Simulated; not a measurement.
# RbCoW4: one candidate structure, part 3 of 4

Aim: relax RbCoW4 from this start, HoCdCu4 type (F-43m, No. 216), and see where it ends.

DFT PBE, scalar-relativistic, plane waves, PAW.

## Step 4: Full relaxation

File input.yaml:

```yaml
crystal:
  lattice:
    - [0.0, 3.8494153928, 3.8494153928]
    - [3.8494153928, 0.0, 3.8494153928]
    - [3.8494153928, 3.8494153928, 0.0]
  atoms:
    - { symbol: Rb, position: [0.0, 0.0, 0.0] }
    - { symbol: Co, position: [0.75, 0.75, 0.75], spin: 1.96 }
    - { symbol: W, position: [0.8754422352, 0.3748525883, 0.3748525883] }
    - { symbol: W, position: [0.3748525883, 0.3748525883, 0.3748525883] }
    - { symbol: W, position: [0.3748525883, 0.8754422352, 0.3748525883] }
    - { symbol: W, position: [0.3748525883, 0.3748525883, 0.8754422352] }
basis:
  ecutwfc: 420
kpoints:
  mp_grid: { grid: [8, 8, 8] }
hamiltonian:
  xc: pbe
scf:
  occupations: { method: gaussian, width: 0.1 }
output:
  forces: true
  stress: true
  eigenvalues: true
  populations: true
magnetization:
  spin_polarized: true
relax:
  adjacent_minimum: "off"
  f_tol: 0.01
  max_steps: 80
  cell: { stress_tol: 0.05 }
```

On the command line:

```sh
dft run input.yaml --threads 1 --pin off --max-ram 2560MiB --backend cpu --events-out ev --progress --plain --runs-dir out
```

Log:

```text
Warning: RAYON_NUM_THREADS=1 ignored (pool sized by the plan → 1); use --threads N
Engine: dft, x86_64-unknown-linux-gnu
Pseudopotentials: kind: paw
Pseudopotential: Rb, paw, valence charge 9, recommended cutoff 420 eV (normal), Rb.paw
Pseudopotential: Co, paw, valence charge 17, recommended cutoff 420 eV (normal), Co.paw
Pseudopotential: W, paw, valence charge 14, recommended cutoff 420 eV (normal), W.paw
Functional definition: PBE
  parameter kappa = 0.804
  parameter beta = 0.06672455060314922
  exchange = pbe_x(kappa = kappa, mu = beta*pi^2/3)
  correlation = pbe_c(beta = beta)
Crystal: 6 atoms, lattice volume = 114.081 Å³
Basis set: ecut = 420 eV, 2229 PW (Γ), exchange–correlation on 80×80×80 points (8 copies of the dense FFT grid, shifted against one another)
Bands: 51, of which v1, the nominal top of the filled ones, is band 41 counted from 1 (40 counted from 0)
Symmetry: 24 space group operations
Space group: F-43m (ITA 216), of the structure as read, at distance tolerance 4.8e-5 Å
Magnetic group: BNS 216.74 (UNI 1576), of the structure as read, at distance tolerance 4.8e-5 Å
k-points: 29 of 512 (time reversal used)
Non-local potential: Rb, projectors of the file, l = 0: 3, l = 1: 2, l = 2: 2
Non-local potential: Co, projectors of the file, l = 0: 3, l = 1: 2, l = 2: 3, l = 3: 1
Non-local potential: W, projectors of the file, l = 0: 3, l = 1: 2, l = 2: 2, l = 3: 1
PAW form: soft (Blöchl's): semilocal exchange-correlation on the pseudo side does not see the compensation charge
PAW one-centre angular grid: Rb, 110 points (default); XC on 64 Gauss nodes
PAW one-centre angular grid: Co, 590 points (default); XC on 64 Gauss nodes
PAW one-centre angular grid: W, 590 points (default); XC on 64 Gauss nodes
Initial density: superposition of atomic densities (chi_scale 0.1, normalization cell, long waves kept (reshape's long-wave potential 0.00 eV rms))
Starting moments: Σ|m| = 1.96 μB on 1 of 6 sites
Initial wavefunctions: pseudopotential atomic-orbital guess
Functional: x = pbe(κ = 0.804, μ = 0.2195149727645171), c = pbe(β = 0.06672455060314922)
SCF iter   1: F=—  HF=-49925.323843 eV  |F-HF|=—  |Δ(HF+E_count)|=         —  Δρ=5.43e-2 (↑3.85e-2 ↓5.43e-2)  dr2=8.75e0  dr2_m=1.06e-1  M=1.775 μB ∫|m|=2.340 μB  β_m=0.30  ethr=3.10e-3  ⟨swp⟩=5.7  Hψ=10571  notcnv=0
Mixer restart at iter 1: flushing history
preconditioner: auto → Kerker (q_TF=auto, 2.582 Å⁻¹)  [metal: Δε(μ)=0.013 eV  Ē_g=5.508 eV  σ=0.100 eV  W_gap=0.07  n_scr=26 (ndim 8)  ℏωp=22.0 eV  f_vac=0.000  D(μ)=5.07/eV (n_scr^D=58)]
spin=Collinear: Kerker preconditioning applied to the charge; magnetization (m = ρ↑ − ρ↓) channel mixes plain (no charge-response kernel on spin).
SCF iter   2: F=—  HF=-49923.574354 eV  |F-HF|=—  |Δ(HF+E_count)|=    1.75e0  Δρ=2.23e-2 (↑2.23e-2 ↓2.23e-2)  dr2=2.25e0  dr2_m=9.16e-2  M=1.770 μB ∫|m|=2.322 μB  β_m=0.37  ethr=3.10e-3  ⟨swp⟩=2.2  Hψ=6125  notcnv=0  defer=205
SCF iter   3: F=—  HF=-49923.224974 eV  |F-HF|=—  |Δ(HF+E_count)|=   3.49e-1  Δρ=1.30e-2 (↑1.30e-2 ↓1.27e-2)  dr2=7.90e-1  dr2_m=1.87e-2  M=1.765 μB ∫|m|=2.305 μB  β_m=0.52  ethr=2.75e-3  ⟨swp⟩=2.4  Hψ=4000  notcnv=0  defer=201
SCF iter   4: F=—  HF=-49923.230489 eV  |F-HF|=—  |Δ(HF+E_count)|=   5.52e-3  Δρ=1.15e-2 (↑4.57e-3 ↓1.15e-2)  dr2=2.32e-1  dr2_m=1.51e-2  M=1.711 μB ∫|m|=2.223 μB  β_m=0.76  ethr=9.64e-4  ⟨swp⟩=4.0  Hψ=5981  notcnv=0  defer=201
SCF iter   5: F=—  HF=-49923.303464 eV  |F-HF|=—  |Δ(HF+E_count)|=         —  Δρ=8.68e-3 (↑4.35e-3 ↓8.68e-3)  dr2=4.86e-2  dr2_m=4.17e-2  M=1.572 μB ∫|m|=2.057 μB  β_m=0.76  ethr=2.83e-4  ⟨swp⟩=2.2  Hψ=4358  notcnv=0  defer=184
Mixer restart at iter 5: flushing history
SCF iter   6: F=—  HF=-49923.305636 eV  |F-HF|=—  |Δ(HF+E_count)|=   2.17e-3  Δρ=5.87e-3 (↑5.87e-3 ↓2.42e-3)  dr2=3.39e-2  dr2_m=3.47e-3  M=1.579 μB ∫|m|=2.066 μB  β_m=0.77  ethr=5.92e-5  ⟨swp⟩=2.0  Hψ=5686  notcnv=0  defer=184
SCF iter   7: F=—  HF=-49923.307376 eV  |F-HF|=—  |Δ(HF+E_count)|=   1.74e-3  Δρ=5.50e-3 (↑2.50e-3 ↓5.50e-3)  dr2=5.09e-2  dr2_m=2.51e-3  M=1.562 μB ∫|m|=2.033 μB  β_m=0.62  ethr=4.14e-5  ⟨swp⟩=2.0  Hψ=6023  notcnv=0  defer=183
SCF iter   8: F=—  HF=-49923.301106 eV  |F-HF|=—  |Δ(HF+E_count)|=   6.27e-3  Δρ=9.77e-4 (↑3.61e-4 ↓9.77e-4)  dr2=1.20e-3  dr2_m=1.29e-4  M=1.580 μB ∫|m|=2.054 μB  β_m=0.81  ethr=4.14e-5  ⟨swp⟩=2.0  Hψ=5734  notcnv=0  defer=184
SCF iter   9: F=—  HF=-49923.301469 eV  |F-HF|=—  |Δ(HF+E_count)|=   3.63e-4  Δρ=3.10e-4 (↑8.32e-5 ↓3.10e-4)  dr2=1.28e-4  dr2_m=1.63e-5  M=1.588 μB ∫|m|=2.061 μB  β_m=0.90  ethr=1.46e-6  ⟨swp⟩=2.0  Hψ=5398  notcnv=0  defer=184
SCF iter  10: F=—  HF=-49923.301469 eV  |F-HF|=—  |Δ(HF+E_count)|=   2.91e-7  Δρ=1.29e-4 (↑1.62e-5 ↓1.29e-4)  dr2=1.96e-5  dr2_m=3.81e-6  M=1.588 μB ∫|m|=2.061 μB  β_m=0.95  ethr=1.56e-7  ⟨swp⟩=2.0  Hψ=3849  notcnv=0  defer=184
SCF iter  11: F=—  HF=-49923.301470 eV  |F-HF|=—  |Δ(HF+E_count)|=   1.46e-6  Δρ=4.21e-5 (↑2.26e-5 ↓4.21e-5)  dr2=3.63e-6  dr2_m=1.33e-7  M=1.589 μB ∫|m|=2.061 μB  β_m=0.98  ethr=2.39e-8  ⟨swp⟩=1.8  Hψ=3475  notcnv=0  defer=184
SCF iter  12: F=—  HF=-49923.301470 eV  |F-HF|=—  |Δ(HF+E_count)|=   1.10e-7  Δρ=5.24e-6 (↑1.74e-6 ↓5.24e-6)  dr2=2.11e-8  dr2_m=1.00e-8  M=1.589 μB ∫|m|=2.062 μB  β_m=0.99  ethr=4.43e-9  ⟨swp⟩=2.0  Hψ=3531  notcnv=0  defer=184
SCF iter  13: F=-49923.301470 eV  HF=-49923.301470 eV  |F-HF|=4.87e-8  |Δ(HF+E_count)|=   1.26e-8  Δρ=5.93e-6 (↑7.52e-7 ↓5.93e-6)  dr2=5.42e-8  dr2_m=7.46e-9  M=1.589 μB ∫|m|=2.062 μB  ethr=2.57e-11  ⟨swp⟩=8.6  Hψ=10893  notcnv=0
SCF 1 converged in 13 iterations: F = -49923.301470 eV  dr2 = 5.42e-8
relax step   1: F+E_penalty+E_count = -49923.30146988 eV  Δ(F+E_penalty+E_count) = +0.000e0 eV  max|allowed force component| = 6.998e-2 eV/Å  Δτ_max = 0.0000 Å  P = -0.242 GPa  Ω = 114.081 Å³  (13 SCF iters, dr2 threshold 1.00e-7 eV, accepted)
[... 17 lines left out ...]
relax step   2: F+E_penalty+E_count = -49923.30304144 eV  Δ(F+E_penalty+E_count) = -1.572e-3 eV  max|allowed force component| = 1.052e-2 eV/Å  Δτ_max = 0.0075 Å  P = +0.349 GPa  Ω = 113.630 Å³  energy of the carried Pulay correction = +1.401e-4 eV  (9 SCF iters, dr2 threshold 3.06e-7 eV, accepted)
[... 13 lines left out ...]
relax step   3: F+E_penalty+E_count = -49923.30325485 eV  Δ(F+E_penalty+E_count) = -2.134e-4 eV  max|allowed force component| = 2.714e-3 eV/Å  Δτ_max = 0.0005 Å  P = -0.069 GPa  Ω = 113.969 Å³  energy of the carried Pulay correction = +3.487e-5 eV  (8 SCF iters, dr2 threshold 3.05e-7 eV, accepted)
[... 14 lines left out ...]
relax step   4: F+E_penalty+E_count = -49923.30328841 eV  Δ(F+E_penalty+E_count) = -3.356e-5 eV  max|allowed force component| = 4.210e-5 eV/Å  Δτ_max = 0.0003 Å  P = -0.000 GPa  Ω = 113.910 Å³  energy of the carried Pulay correction = +5.302e-5 eV  (9 SCF iters, dr2 threshold 1.18e-8 eV, accepted)
[... 15 lines left out ...]
relax step   5: F+E_penalty+E_count = -49923.30324830 eV  Δ(F+E_penalty+E_count) = +4.011e-5 eV  max|allowed force component| = 4.070e-5 eV/Å  Δτ_max = 0.0000 Å  P = -0.000 GPa  Ω = 113.910 Å³  stress off target by 3.20e-4 GPa  SCF on the basis re-selected at this cell (its energy is not comparable with the rows above)  (10 SCF iters)
basis re-selected at this cell: Δ(F+E_penalty+E_count) = +4.011e-5 eV, ΔP = -0.000 GPa vs the last step (what re-selecting the basis moved, of the pressure what is left beyond the Pulay correction that the steps carried, after the strain that the cell walked since its last selection, with what the two solves' SCF thresholds leave and, on support functions, any second-order correction that the steps lacked; it is no measure of the basis error at this ecutwfc). This SCF's stress stands 3.20e-4 GPa from its target on what of the cell is left free (relax.cell.stress_tol is 5.00e-2 GPa) and its largest allowed force component is 4.07e-5 eV/Å (relax.f_tol is 1.00e-2 eV/Å): within both
SCF converged after 10 iterations
Magnetization: 1.5791 μB (41.7896 up, 40.2104 down)
Absolute magnetization: 2.0538 μB (∫|ρ↑−ρ↓|, with the PAW one-centre terms)
Spin contamination: 0.3721 ħ² per cell (⟨S²⟩ above its minimum at these occupations)
Per-site moments (μB) at R_I (Å): [(-0.009654744553927461, 1.3153281852421852), (1.701386962301544, 1.316572885166809), (0.008197612789846391, 1.116404190061035), (0.008197612789846324, 1.1164041900610353), (0.008197612789846404, 1.116404190061035), (0.008197612789846546, 1.1164041900610353)]
Free energy (F): -49923.303248 eV
Harris-Foulkes:  -49923.303248 eV  (|F-HF|=2.18e-11)
Internal energy: -49923.268936 eV  (E = F + TS)
E sigma→0 (E₀):  -49923.286092 eV
Entropy (-TS):   -0.034312 eV (-5.719 meV/atom)
Fermi energy:    15.882196 eV
--- Per-component energies (eV) ---
  E_band       = -926.833145
  E_kinetic    = 2433.674292
  E_local      = -7373.737258  (includes V_loc(G=0)·N_el)
  E_nonlocal   = 644.873070
  E_hartree    = 2841.432937
  E_xc         = -1348.803159
  E_vxc        = -1286.220576  (∫ρ·V_xc dr)
  E_paw        = -38385.831839  (= ΣΔE_a)
  E_vpaw       = -1028.288563  (= ΣTr[D̂ρ^β])
  E_aug_tail   = -0.000154  (compensation charges beyond the density's cutoff)
  E_ewald      = -8734.876826
  E_smearing   = -0.034312  (= −TS)
  E_closure    = 0.000000  (closes the sum)
  Σ components = -49923.303248   (vs F -49923.303248, Δ=0.00e0)
--- Forces (eV/Å), atoms counted from 1 ---
  atom   1  Rb    -0.00000000     0.00000000     0.00000000
  atom   2  Co    -0.00000000     0.00000000    -0.00000000
  atom   3  W     -0.00004070     0.00004070     0.00004070
  atom   4  W     -0.00004070    -0.00004070    -0.00004070
  atom   5  W      0.00004070    -0.00004070     0.00004070
  atom   6  W      0.00004070     0.00004070    -0.00004070
  max |Σ_I F_I| component: 7.17e-17 eV/Å
--- Stress (GPa, compression-positive) ---
       -0.000320       0.000000       0.000000
        0.000000      -0.000320      -0.000000
        0.000000      -0.000000      -0.000320
  P = ⅓ Tr σ = -0.0003 GPa (-0.003 kbar)
--- Band table (eV; the first three rows and the last of 58) ---
  k-point 0 ↑: bands = ["-79.8785", "-57.8740", "-57.7447", "-57.7447", "-57.7447", "-43.1424", "-43.1424", "-43.1424", "-22.9694", "-22.4366", "-22.4366", "-22.4366", "-22.2753", "-22.2753", "-21.7655", "-21.7655", "-21.7655", "-21.4620", "-21.4620", "-21.4620", "-10.1812", "5.1714", "5.1714", "5.1714", "8.2957", "10.9392", "11.7076", "11.7076", "11.7076", "13.3518", "13.3518", "13.6294", "13.6294", "13.6294", "13.8671", "13.8671", "14.0901", "14.0901", "14.0901", "17.7797", "17.7797", "17.7797", "18.0954", "18.0954", "18.0954", "18.2509", "18.2509", "18.2674", "18.5214", "18.5214", "18.5214"]
[... 3 lines left out ...]
--- Relaxed structure (4 steps of the walk, 4 accepted, 1 SCFs on fresh bases) ---
  F+E_penalty+E_count = -49923.30324830 eV   max|allowed force component| = 4.070e-5 eV/Å   (the final SCF, on the basis selected at the relaxed cell)
  cell:  # Å, volume = 113.9103 Å³
    - [-1.2661999501745543e-32, 3.84749183387669, 3.84749183387669]
    - [3.84749183387669, -1.0623850688587306e-32, 3.84749183387669]
    - [3.84749183387669, 3.84749183387669, -1.1209818472370298e-32]
  atoms:
    - { symbol: Rb, position: [-2.0537250554530837e-20, 1.4669464681807822e-20, 1.8190136205441317e-20] }
    - { symbol: Co, position: [0.7499999999999999, 0.7499999999999999, 0.7499999999999999] }
    - { symbol: W, position: [0.8769508422998569, 0.37434971923338106, 0.374349719233381] }
    - { symbol: W, position: [0.37434971923338106, 0.37434971923338106, 0.37434971923338106] }
    - { symbol: W, position: [0.37434971923338106, 0.8769508422998569, 0.374349719233381] }
    - { symbol: W, position: [0.37434971923338106, 0.37434971923338106, 0.8769508422998569] }
--- Löwdin populations: 6 sites ---
  site symbol       q [e]    m [muB]
     0     Rb      8.5000    -0.0146
     1     Co     16.5196     1.6875
     2      W     14.0498    -0.0065
     3      W     14.0498    -0.0065
     4      W     14.0498    -0.0065
     5      W     14.0498    -0.0065
  spilling = 0.009525 (of n_electrons = 82.000000)
```

It took 3.9 min on 1 thread of AMD EPYC 7R43 (Zen 3), shared host; peak memory 0.61 GiB.

The steps of the relaxation:

```csv
step,E - E(step 1) (eV/cell),largest force component (eV/Å),pressure (GPa),volume (Å³)
1,0.0000,0.0700,-0.24,114.08
2,-0.0016,0.0105,0.35,113.63
3,-0.0018,0.0027,-0.07,113.97
4,-0.0018,0.0000,0.00,113.91
5,-0.0018,0.0000,0.00,113.91
```

Step 1 is the start. Step 5 repeats the geometry before it on a plane-wave basis chosen anew for that cell, so its energy need not be comparable with the rows above.

Lengths and angles in the start's conventional setting:

|  | before | after | change |
| --- | --- | --- | --- |
| a (Å) | 7.699 | 7.695 | 0.0 % |
| b (Å) | 7.699 | 7.695 | 0.0 % |
| c (Å) | 7.699 | 7.695 | 0.0 % |
| volume (Å³/atom) | 19.01 | 18.99 | -0.1 % |
| shortest distance (Å) | 2.719 | 2.706 | -0.5 % |
| space group (0.01 Å) | F-43m | F-43m | same |

The run keeps the 24 symmetry operations of the start, so it could not have lowered the symmetry.

By site:

```
atom  moment in the atom's sphere (μB)  Löwdin electrons
 Rb1                             -0.01              8.50
 Co2                              1.70             16.52
  W3                              0.01             14.05
  W4                              0.01             14.05
  W5                              0.01             14.05
  W6                              0.01             14.05
```

The Löwdin counts miss 0.78 of the 82 electrons, which the atomic orbitals do not span, so they are no charges.

(Continued in part 4 of 4.)
